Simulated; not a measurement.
# CH₈AlFSi (built from SMILES [CH3][Al]([F])[SiH3].[H][H]): search for a transition state, part 3 of 4

Gaussian basis; PBE0-D4.

### 7 Relaxing after a step of 0.30 Å one way along the mode

downa/in.yaml reads:

```yaml
crystal:
  periodic: [false, false, false]
  atoms:
    - {symbol: Al, position_ang: [-1.104124, 0.318088, 0.067599]}
    - {symbol: Si, position_ang: [1.442047, 0.048239, 1.240301]}
    - {symbol: C, position_ang: [-0.808191, -0.408187, -1.746077]}
    - {symbol: F, position_ang: [-2.001325, -0.516206, 1.279468]}
    - {symbol: H, position_ang: [0.209428, 0.996251, 0.875750]}
    - {symbol: H, position_ang: [-0.966095, 1.770701, 0.377666]}
    - {symbol: H, position_ang: [2.624818, 0.330943, 0.364957]}
    - {symbol: H, position_ang: [1.714156, 0.462527, 2.644104]}
    - {symbol: H, position_ang: [1.242343, -1.481291, 1.249386]}
    - {symbol: H, position_ang: [-0.579905, -1.447292, -1.804046]}
    - {symbol: H, position_ang: [-1.746280, -0.245070, -2.300031]}
    - {symbol: H, position_ang: [-0.026971, 0.171196, -2.249077]}
basis:
  gaussian: {orbitals: def2-TZVP}
hamiltonian: {xc: pbe0, dispersion: d4}
relax: {f_tol: 0.005, max_steps: 200}
```

The run is started by

```console
$ dft run in.yaml --threads 4 --pin off --events-out ev --progress --plain --max-ram 9574MiB
```

The log of the run:

```text
[... 10 set-up lines as earlier in the session ...]
1235 factors; their error is unknown
mean field evaluation 1: about -18343.7109 eV, gradient 6.1e1 eV
mean field evaluation 2: about -18337.9178 eV, gradient 8.1e1 eV
mean field evaluation 4: about -18351.0494 eV, gradient 4.4e0 eV
mean field evaluation 8: about -18351.0875 eV, gradient 1.8e-2 eV
mean field evaluation 16: about -18351.1393 eV, gradient 7.5e-5 eV
mean field -18351.13931716 eV, -674.3919310567 hartree, gradient 7.5e-5 eV, S^2 0.000000; 0 other end points of the search recorded, 0 dependent functions left out
the calculation of the forces begins
reference -18351.13935589 eV, -674.3919324799 hartree; 25, 25 occupied and 159, 159 virtual orbitals, 1235 factors
relax step   1: F+E_penalty+E_count = -18351.32335232 eV  Δ(F+E_penalty+E_count) = +0.000e0 eV  max|allowed force component| = 2.225e0 eV/Å  Δτ_max = 0.0000 Å  (25 SCF iters, accepted)
these checks for a lower state are left out or cut short: starts, cluster_reference, orbital_swaps, neighbouring_geometries, increment
1235 factors; their error is unknown
mean field -18351.69103799 eV, -674.4122064231 hartree, gradient 9.8e-6 eV, S^2 0.000000; 0 other end points of the search recorded, 0 dependent functions left out
the calculation of the forces begins
reference -18351.69107721 eV, -674.4122078646 hartree; 25, 25 occupied and 159, 159 virtual orbitals, 1235 factors
relax step   2: F+E_penalty+E_count = -18351.87292093 eV  Δ(F+E_penalty+E_count) = -5.496e-1 eV  max|allowed force component| = 1.049e0 eV/Å  Δτ_max = 0.1948 Å  (29 SCF iters, accepted)
these checks for a lower state are left out or cut short: starts, cluster_reference, orbital_swaps, neighbouring_geometries, increment
1235 factors; their error is unknown
mean field -18351.94164236 eV, -674.4214159640 hartree, gradient 2.1e-5 eV, S^2 0.000000; 0 other end points of the search recorded, 0 dependent functions left out
the calculation of the forces begins
reference -18351.94168177 eV, -674.4214174122 hartree; 25, 25 occupied and 159, 159 virtual orbitals, 1235 factors
relax step   3: F+E_penalty+E_count = -18352.12190089 eV  Δ(F+E_penalty+E_count) = -2.490e-1 eV  max|allowed force component| = 3.390e-1 eV/Å  Δτ_max = 0.1950 Å  (28 SCF iters, accepted)
these checks for a lower state are left out or cut short: starts, cluster_reference, orbital_swaps, neighbouring_geometries, increment
1235 factors; their error is unknown
mean field evaluation 32: about -18351.9791 eV, gradient 8.0e-2 eV
mean field -18352.02811462 eV, -674.4245937610 hartree, gradient 1.1e-5 eV, S^2 0.000000; 0 other end points of the search recorded, 0 dependent functions left out
the calculation of the forces begins
reference -18352.02815425 eV, -674.4245952173 hartree; 25, 25 occupied and 159, 159 virtual orbitals, 1235 factors
relax step   4: F+E_penalty+E_count = -18352.20578367 eV  Δ(F+E_penalty+E_count) = -8.388e-2 eV  max|allowed force component| = 1.314e-1 eV/Å  Δτ_max = 0.1946 Å  (28 SCF iters, accepted)
these checks for a lower state are left out or cut short: starts, cluster_reference, orbital_swaps, neighbouring_geometries, increment
1235 factors; their error is unknown
mean field -18352.04958452 eV, -674.4253827652 hartree, gradient 1.3e-5 eV, S^2 0.000000; 0 other end points of the search recorded, 0 dependent functions left out
the calculation of the forces begins
reference -18352.04962419 eV, -674.4253842231 hartree; 25, 25 occupied and 159, 159 virtual orbitals, 1235 factors
relax step   5: F+E_penalty+E_count = -18352.22720912 eV  Δ(F+E_penalty+E_count) = -2.143e-2 eV  max|allowed force component| = 1.508e-1 eV/Å  Δτ_max = 0.1999 Å  (28 SCF iters, accepted)
these checks for a lower state are left out or cut short: starts, cluster_reference, orbital_swaps, neighbouring_geometries, increment
1235 factors; their error is unknown
mean field -18352.05676719 eV, -674.4256467235 hartree, gradient 2.4e-5 eV, S^2 0.000000; 0 other end points of the search recorded, 0 dependent functions left out
the calculation of the forces begins
reference -18352.05680678 eV, -674.4256481784 hartree; 25, 25 occupied and 159, 159 virtual orbitals, 1235 factors
relax step   6: F+E_penalty+E_count = -18352.23618564 eV  Δ(F+E_penalty+E_count) = -8.977e-3 eV  max|allowed force component| = 7.373e-2 eV/Å  Δτ_max = 0.0839 Å  (28 SCF iters, accepted)
these checks for a lower state are left out or cut short: starts, cluster_reference, orbital_swaps, neighbouring_geometries, increment
1235 factors; their error is unknown
mean field -18352.05766082 eV, -674.4256795637 hartree, gradient 2.4e-5 eV, S^2 0.000000; 0 other end points of the search recorded, 0 dependent functions left out
the calculation of the forces begins
reference -18352.05770027 eV, -674.4256810135 hartree; 25, 25 occupied and 159, 159 virtual orbitals, 1235 factors
relax step   7: F+E_penalty+E_count = -18352.23841986 eV  Δ(F+E_penalty+E_count) = -2.234e-3 eV  max|allowed force component| = 4.685e-2 eV/Å  Δτ_max = 0.0737 Å  (28 SCF iters, accepted)
these checks for a lower state are left out or cut short: starts, cluster_reference, orbital_swaps, neighbouring_geometries, increment
1235 factors; their error is unknown
mean field evaluation 64: about -18352.0587 eV, gradient 2.4e-5 eV
mean field -18352.05868716 eV, -674.4257172809 hartree, gradient 2.4e-5 eV, S^2 0.000000; 0 other end points of the search recorded, 0 dependent functions left out
the calculation of the forces begins
reference -18352.05872658 eV, -674.4257187298 hartree; 25, 25 occupied and 159, 159 virtual orbitals, 1235 factors
relax step   8: F+E_penalty+E_count = -18352.24064081 eV  Δ(F+E_penalty+E_count) = -2.221e-3 eV  max|allowed force component| = 4.386e-2 eV/Å  Δτ_max = 0.0638 Å  (28 SCF iters, accepted)
these checks for a lower state are left out or cut short: starts, cluster_reference, orbital_swaps, neighbouring_geometries, increment
1235 factors; their error is unknown
mean field -18352.05929252 eV, -674.4257395274 hartree, gradient 2.3e-5 eV, S^2 0.000000; 0 other end points of the search recorded, 0 dependent functions left out
the calculation of the forces begins
reference -18352.05933193 eV, -674.4257409758 hartree; 25, 25 occupied and 159, 159 virtual orbitals, 1235 factors
relax step   9: F+E_penalty+E_count = -18352.24174180 eV  Δ(F+E_penalty+E_count) = -1.101e-3 eV  max|allowed force component| = 5.203e-2 eV/Å  Δτ_max = 0.0390 Å  (28 SCF iters, accepted)
these checks for a lower state are left out or cut short: starts, cluster_reference, orbital_swaps, neighbouring_geometries, increment
1235 factors; their error is unknown
mean field -18352.05991260 eV, -674.4257623150 hartree, gradient 2.4e-5 eV, S^2 0.000000; 0 other end points of the search recorded, 0 dependent functions left out
the calculation of the forces begins
reference -18352.05995199 eV, -674.4257637625 hartree; 25, 25 occupied and 159, 159 virtual orbitals, 1235 factors
relax step  10: F+E_penalty+E_count = -18352.24278434 eV  Δ(F+E_penalty+E_count) = -1.043e-3 eV  max|allowed force component| = 3.351e-2 eV/Å  Δτ_max = 0.0487 Å  (28 SCF iters, accepted)
these checks for a lower state are left out or cut short: starts, cluster_reference, orbital_swaps, neighbouring_geometries, increment
1235 factors; their error is unknown
mean field -18352.06096503 eV, -674.4258009911 hartree, gradient 2.5e-5 eV, S^2 0.000000; 0 other end points of the search recorded, 0 dependent functions left out
the calculation of the forces begins
reference -18352.06100433 eV, -674.4258024354 hartree; 25, 25 occupied and 159, 159 virtual orbitals, 1235 factors
relax step  11: F+E_penalty+E_count = -18352.24414180 eV  Δ(F+E_penalty+E_count) = -1.357e-3 eV  max|allowed force component| = 1.084e-1 eV/Å  Δτ_max = 0.1105 Å  (28 SCF iters, accepted)
these checks for a lower state are left out or cut short: starts, cluster_reference, orbital_swaps, neighbouring_geometries, increment
1235 factors; their error is unknown
mean field -18352.06312942 eV, -674.4258805310 hartree, gradient 2.4e-5 eV, S^2 0.000000; 0 other end points of the search recorded, 0 dependent functions left out
the calculation of the forces begins
reference -18352.06316871 eV, -674.4258819750 hartree; 25, 25 occupied and 159, 159 virtual orbitals, 1235 factors
relax step  12: F+E_penalty+E_count = -18352.24598361 eV  Δ(F+E_penalty+E_count) = -1.842e-3 eV  max|allowed force component| = 1.070e-1 eV/Å  Δτ_max = 0.0497 Å  (28 SCF iters, accepted)
these checks for a lower state are left out or cut short: starts, cluster_reference, orbital_swaps, neighbouring_geometries, increment
1235 factors; their error is unknown
mean field evaluation 96: about -18352.0692 eV, gradient 2.4e-1 eV
mean field -18352.06930208 eV, -674.4261073722 hartree, gradient 1.1e-5 eV, S^2 0.000000; 0 other end points of the search recorded, 0 dependent functions left out
the calculation of the forces begins
reference -18352.06934146 eV, -674.4261088194 hartree; 25, 25 occupied and 159, 159 virtual orbitals, 1235 factors
relax step  13: F+E_penalty+E_count = -18352.25120193 eV  Δ(F+E_penalty+E_count) = -5.218e-3 eV  max|allowed force component| = 2.033e-1 eV/Å  Δτ_max = 0.1909 Å  (27 SCF iters, accepted)
these checks for a lower state are left out or cut short: starts, cluster_reference, orbital_swaps, neighbouring_geometries, increment
1235 factors; their error is unknown
mean field -18352.07227417 eV, -674.4262165943 hartree, gradient 2.4e-5 eV, S^2 0.000000; 0 other end points of the search recorded, 0 dependent functions left out
the calculation of the forces begins
reference -18352.07231349 eV, -674.4262180392 hartree; 25, 25 occupied and 159, 159 virtual orbitals, 1235 factors
relax step  14: F+E_penalty+E_count = -18352.25435375 eV  Δ(F+E_penalty+E_count) = -3.152e-3 eV  max|allowed force component| = 2.118e-1 eV/Å  Δτ_max = 0.0845 Å  (28 SCF iters, accepted)
these checks for a lower state are left out or cut short: starts, cluster_reference, orbital_swaps, neighbouring_geometries, increment
1235 factors; their error is unknown
mean field -18352.07364249 eV, -674.4262668791 hartree, gradient 2.5e-5 eV, S^2 0.000000; 0 other end points of the search recorded, 0 dependent functions left out
the calculation of the forces begins
reference -18352.07368174 eV, -674.4262683217 hartree; 25, 25 occupied and 159, 159 virtual orbitals, 1235 factors
relax step  15: F+E_penalty+E_count = -18352.25540486 eV  Δ(F+E_penalty+E_count) = -1.051e-3 eV  max|allowed force component| = 2.414e-1 eV/Å  Δτ_max = 0.1197 Å  (28 SCF iters, accepted)
these checks for a lower state are left out or cut short: starts, cluster_reference, orbital_swaps, neighbouring_geometries, increment
1235 factors; their error is unknown
mean field -18352.07785954 eV, -674.4264218530 hartree, gradient 2.4e-5 eV, S^2 0.000000; 0 other end points of the search recorded, 0 dependent functions left out
the calculation of the forces begins
reference -18352.07789868 eV, -674.4264232914 hartree; 25, 25 occupied and 159, 159 virtual orbitals, 1235 factors
relax step  16: F+E_penalty+E_count = -18352.25972825 eV  Δ(F+E_penalty+E_count) = -4.323e-3 eV  max|allowed force component| = 1.806e-1 eV/Å  Δτ_max = 0.0694 Å  (28 SCF iters, accepted)
these checks for a lower state are left out or cut short: starts, cluster_reference, orbital_swaps, neighbouring_geometries, increment
1235 factors; their error is unknown
mean field evaluation 128: about -18352.0803 eV, gradient 2.4e-5 eV
mean field -18352.08034785 eV, -674.4265132966 hartree, gradient 2.4e-5 eV, S^2 0.000000; 0 other end points of the search recorded, 0 dependent functions left out
the calculation of the forces begins
reference -18352.08038696 eV, -674.4265147340 hartree; 25, 25 occupied and 159, 159 virtual orbitals, 1235 factors
relax step  17: F+E_penalty+E_count = -18352.26218357 eV  Δ(F+E_penalty+E_count) = -2.455e-3 eV  max|allowed force component| = 5.659e-2 eV/Å  Δτ_max = 0.0177 Å  (29 SCF iters, accepted)
these checks for a lower state are left out or cut short: starts, cluster_reference, orbital_swaps, neighbouring_geometries, increment
1235 factors; their error is unknown
mean field -18352.07983375 eV, -674.4264944037 hartree, gradient 2.4e-5 eV, S^2 0.000000; 0 other end points of the search recorded, 0 dependent functions left out
the calculation of the forces begins
reference -18352.07987286 eV, -674.4264958412 hartree; 25, 25 occupied and 159, 159 virtual orbitals, 1235 factors
relax step  18: F+E_penalty+E_count = -18352.26181430 eV  Δ(F+E_penalty+E_count) = +3.693e-4 eV  max|allowed force component| = 7.628e-2 eV/Å  Δτ_max = 0.0263 Å  (29 SCF iters, rejected (line search))
these checks for a lower state are left out or cut short: starts, cluster_reference, orbital_swaps, neighbouring_geometries, increment
1235 factors; their error is unknown
mean field -18352.08113003 eV, -674.4265420411 hartree, gradient 2.4e-5 eV, S^2 0.000000; 0 other end points of the search recorded, 0 dependent functions left out
the calculation of the forces begins
reference -18352.08116915 eV, -674.4265434787 hartree; 25, 25 occupied and 159, 159 virtual orbitals, 1235 factors
relax step  19: F+E_penalty+E_count = -18352.26287284 eV  Δ(F+E_penalty+E_count) = -6.893e-4 eV  max|allowed force component| = 2.693e-2 eV/Å  Δτ_max = 0.0126 Å  (30 SCF iters, accepted)
these checks for a lower state are left out or cut short: starts, cluster_reference, orbital_swaps, neighbouring_geometries, increment
1235 factors; their error is unknown
mean field -18352.08196538 eV, -674.4265727396 hartree, gradient 2.4e-5 eV, S^2 0.000000; 0 other end points of the search recorded, 0 dependent functions left out
the calculation of the forces begins
reference -18352.08200448 eV, -674.4265741766 hartree; 25, 25 occupied and 159, 159 virtual orbitals, 1235 factors
relax step  20: F+E_penalty+E_count = -18352.26344430 eV  Δ(F+E_penalty+E_count) = -5.715e-4 eV  max|allowed force component| = 2.052e-2 eV/Å  Δτ_max = 0.0298 Å  (29 SCF iters, accepted)
these checks for a lower state are left out or cut short: starts, cluster_reference, orbital_swaps, neighbouring_geometries, increment
1235 factors; their error is unknown
mean field -18352.08348559 eV, -674.4266286066 hartree, gradient 2.4e-5 eV, S^2 0.000000; 0 other end points of the search recorded, 0 dependent functions left out
the calculation of the forces begins
reference -18352.08352469 eV, -674.4266300432 hartree; 25, 25 occupied and 159, 159 virtual orbitals, 1235 factors
relax step  21: F+E_penalty+E_count = -18352.26412750 eV  Δ(F+E_penalty+E_count) = -6.832e-4 eV  max|allowed force component| = 2.944e-2 eV/Å  Δτ_max = 0.0737 Å  (27 SCF iters, accepted)
these checks for a lower state are left out or cut short: starts, cluster_reference, orbital_swaps, neighbouring_geometries, increment
1235 factors; their error is unknown
mean field evaluation 160: about -18352.0841 eV, gradient 4.6e-5 eV
mean field -18352.08411182 eV, -674.4266516202 hartree, gradient 2.4e-5 eV, S^2 0.000000; 0 other end points of the search recorded, 0 dependent functions left out
the calculation of the forces begins
reference -18352.08415093 eV, -674.4266530573 hartree; 25, 25 occupied and 159, 159 virtual orbitals, 1235 factors
relax step  22: F+E_penalty+E_count = -18352.26441678 eV  Δ(F+E_penalty+E_count) = -2.893e-4 eV  max|allowed force component| = 2.891e-2 eV/Å  Δτ_max = 0.0319 Å  (29 SCF iters, accepted)
these checks for a lower state are left out or cut short: starts, cluster_reference, orbital_swaps, neighbouring_geometries, increment
1235 factors; their error is unknown
mean field -18352.08511174 eV, -674.4266883663 hartree, gradient 2.4e-5 eV, S^2 0.000000; 0 other end points of the search recorded, 0 dependent functions left out
the calculation of the forces begins
reference -18352.08515095 eV, -674.4266898074 hartree; 25, 25 occupied and 159, 159 virtual orbitals, 1235 factors
relax step  23: F+E_penalty+E_count = -18352.26452702 eV  Δ(F+E_penalty+E_count) = -1.102e-4 eV  max|allowed force component| = 5.083e-2 eV/Å  Δτ_max = 0.0927 Å  (28 SCF iters, accepted)
these checks for a lower state are left out or cut short: starts, cluster_reference, orbital_swaps, neighbouring_geometries, increment
1235 factors; their error is unknown
mean field -18352.08534164 eV, -674.4266968151 hartree, gradient 2.3e-5 eV, S^2 0.000000; 0 other end points of the search recorded, 0 dependent functions left out
the calculation of the forces begins
reference -18352.08538083 eV, -674.4266982552 hartree; 25, 25 occupied and 159, 159 virtual orbitals, 1235 factors
relax step  24: F+E_penalty+E_count = -18352.26485461 eV  Δ(F+E_penalty+E_count) = -3.276e-4 eV  max|allowed force component| = 2.240e-2 eV/Å  Δτ_max = 0.0152 Å  (29 SCF iters, accepted)
these checks for a lower state are left out or cut short: starts, cluster_reference, orbital_swaps, neighbouring_geometries, increment
1235 factors; their error is unknown
mean field -18352.08553127 eV, -674.4267037839 hartree, gradient 1.8e-5 eV, S^2 0.000000; 0 other end points of the search recorded, 0 dependent functions left out
the calculation of the forces begins
reference -18352.08557046 eV, -674.4267052241 hartree; 25, 25 occupied and 159, 159 virtual orbitals, 1235 factors
relax step  25: F+E_penalty+E_count = -18352.26493987 eV  Δ(F+E_penalty+E_count) = -8.526e-5 eV  max|allowed force component| = 1.528e-2 eV/Å  Δτ_max = 0.0054 Å  (22 SCF iters, accepted)
these checks for a lower state are left out or cut short: starts, cluster_reference, orbital_swaps, neighbouring_geometries, increment
1235 factors; their error is unknown
mean field -18352.08560309 eV, -674.4267064230 hartree, gradient 2.3e-5 eV, S^2 0.000000; 0 other end points of the search recorded, 0 dependent functions left out
the calculation of the forces begins
reference -18352.08564228 eV, -674.4267078634 hartree; 25, 25 occupied and 159, 159 virtual orbitals, 1235 factors
relax step  26: F+E_penalty+E_count = -18352.26498052 eV  Δ(F+E_penalty+E_count) = -4.064e-5 eV  max|allowed force component| = 9.159e-3 eV/Å  Δτ_max = 0.0106 Å  (29 SCF iters, accepted)
these checks for a lower state are left out or cut short: starts, cluster_reference, orbital_swaps, neighbouring_geometries, increment
1235 factors; their error is unknown
mean field evaluation 192: about -18352.0344 eV, gradient 1.7e-3 eV
mean field -18352.08571952 eV, -674.4267107018 hartree, gradient 2.3e-5 eV, S^2 0.000000; 0 other end points of the search recorded, 0 dependent functions left out
the calculation of the forces begins
reference -18352.08575873 eV, -674.4267121429 hartree; 25, 25 occupied and 159, 159 virtual orbitals, 1235 factors
relax step  27: F+E_penalty+E_count = -18352.26500976 eV  Δ(F+E_penalty+E_count) = -2.924e-5 eV  max|allowed force component| = 3.444e-3 eV/Å  Δτ_max = 0.0200 Å  (28 SCF iters, accepted)
these checks for a lower state are left out or cut short: starts, cluster_reference, orbital_swaps, neighbouring_geometries, increment
1235 factors; their error is unknown
mean field -18352.08574548 eV, -674.4267116557 hartree, gradient 1.1e-5 eV, S^2 0.000000; 0 other end points of the search recorded, 0 dependent functions left out
the calculation of the forces begins
reference -18352.08578469 eV, -674.4267130970 hartree; 25, 25 occupied and 159, 159 virtual orbitals, 1235 factors
relax step  28: F+E_penalty+E_count = -18352.26501359 eV  Δ(F+E_penalty+E_count) = -3.836e-6 eV  max|allowed force component| = 2.038e-3 eV/Å  Δτ_max = 0.0052 Å  (22 SCF iters, accepted)
1235 factors; their error is unknown
mean field -18352.08574548 eV, -674.4267116557 hartree, gradient 1.8e-5 eV, S^2 0.000000; 1 other end points of the search recorded, 0 dependent functions left out
the calculation of the forces begins
reference -18352.08578469 eV, -674.4267130970 hartree; 25, 25 occupied and 159, 159 virtual orbitals, 1235 factors
Total energy: -18352.26505281 eV, -674.4333010788 hartree
Atom 0 at    -1.175945     0.490084    -0.014937 Å, force    -0.000649     0.001653    -0.000341 eV/Å
Atom 1 at     1.614671    -0.062783     1.362372 Å, force    -0.000252     0.002038    -0.000466 eV/Å
Atom 2 at    -1.027824    -0.334348    -1.768451 Å, force     0.000730    -0.000102    -0.000286 eV/Å
Atom 3 at    -1.332170    -0.516346     1.309273 Å, force    -0.000149    -0.001225     0.000138 eV/Å
Atom 4 at     0.842431     0.712325     0.319285 Å, force     0.000805    -0.001354     0.001156 eV/Å
Atom 5 at    -1.494694     2.017208     0.250674 Å, force     0.000431     0.000006    -0.000265 eV/Å
Atom 6 at     3.022759     0.350336     1.144031 Å, force     0.000158     0.000229    -0.000267 eV/Å
Atom 7 at     1.137136     0.348008     2.697355 Å, force    -0.000123    -0.000240     0.000265 eV/Å
Atom 8 at     1.438796    -1.504736     1.095723 Å, force    -0.000221    -0.000745    -0.000249 eV/Å
Atom 9 at    -0.539522    -1.311285    -1.724331 Å, force    -0.000311     0.000522    -0.000153 eV/Å
Atom 10 at    -2.019449    -0.486256    -2.208104 Å, force     0.000258    -0.000024     0.000221 eV/Å
Atom 11 at    -0.466287     0.297692    -2.462891 Å, force    -0.000677    -0.000757     0.000246 eV/Å
Dipole moment:     0.382122     0.004809    -0.130340 e Å
```

Run time: 74 s. Hardware: 4 threads of Arm Neoverse V1, shared host.

Along the way:

```tsv
step	energy from step 1 (eV)	largest force component (eV/Å)
1	0.0000	2.2250
2	-0.5496	1.0493
3	-0.7985	0.3390
4	-0.8824	0.1314
5	-0.9039	0.1508
6	-0.9128	0.0737
7	-0.9151	0.0469
8	-0.9173	0.0439
9	-0.9184	0.0520
10	-0.9194	0.0335
11	-0.9208	0.1084
12	-0.9226	0.1070
13	-0.9279	0.2033
14	-0.9310	0.2118
15	-0.9321	0.2414
16	-0.9364	0.1806
17	-0.9388	0.0566
18	-0.9385	0.0763
19	-0.9395	0.0269
20	-0.9401	0.0205
21	-0.9408	0.0294
22	-0.9411	0.0289
23	-0.9412	0.0508
24	-0.9415	0.0224
25	-0.9416	0.0153
26	-0.9416	0.0092
27	-0.9417	0.0034
28	-0.9417	0.0020
```

Distances of close pairs at the start and the end, largest changes first:

```tsv
bond	before (Å)	after (Å)	change (Å)
Al1–H5	1.685	2.058	+0.373
Al1–Si2	2.816	3.161	+0.345
Al1–H6	1.492	1.582	+0.091
Si2–H5	1.597	1.512	-0.085
Si2–H9	1.543	1.477	-0.066
Al1–F4	1.723	1.671	-0.053
Al1–C3	1.976	1.943	-0.033
C3–H10	1.065	1.093	+0.028
```

[end of part 3 of 4]
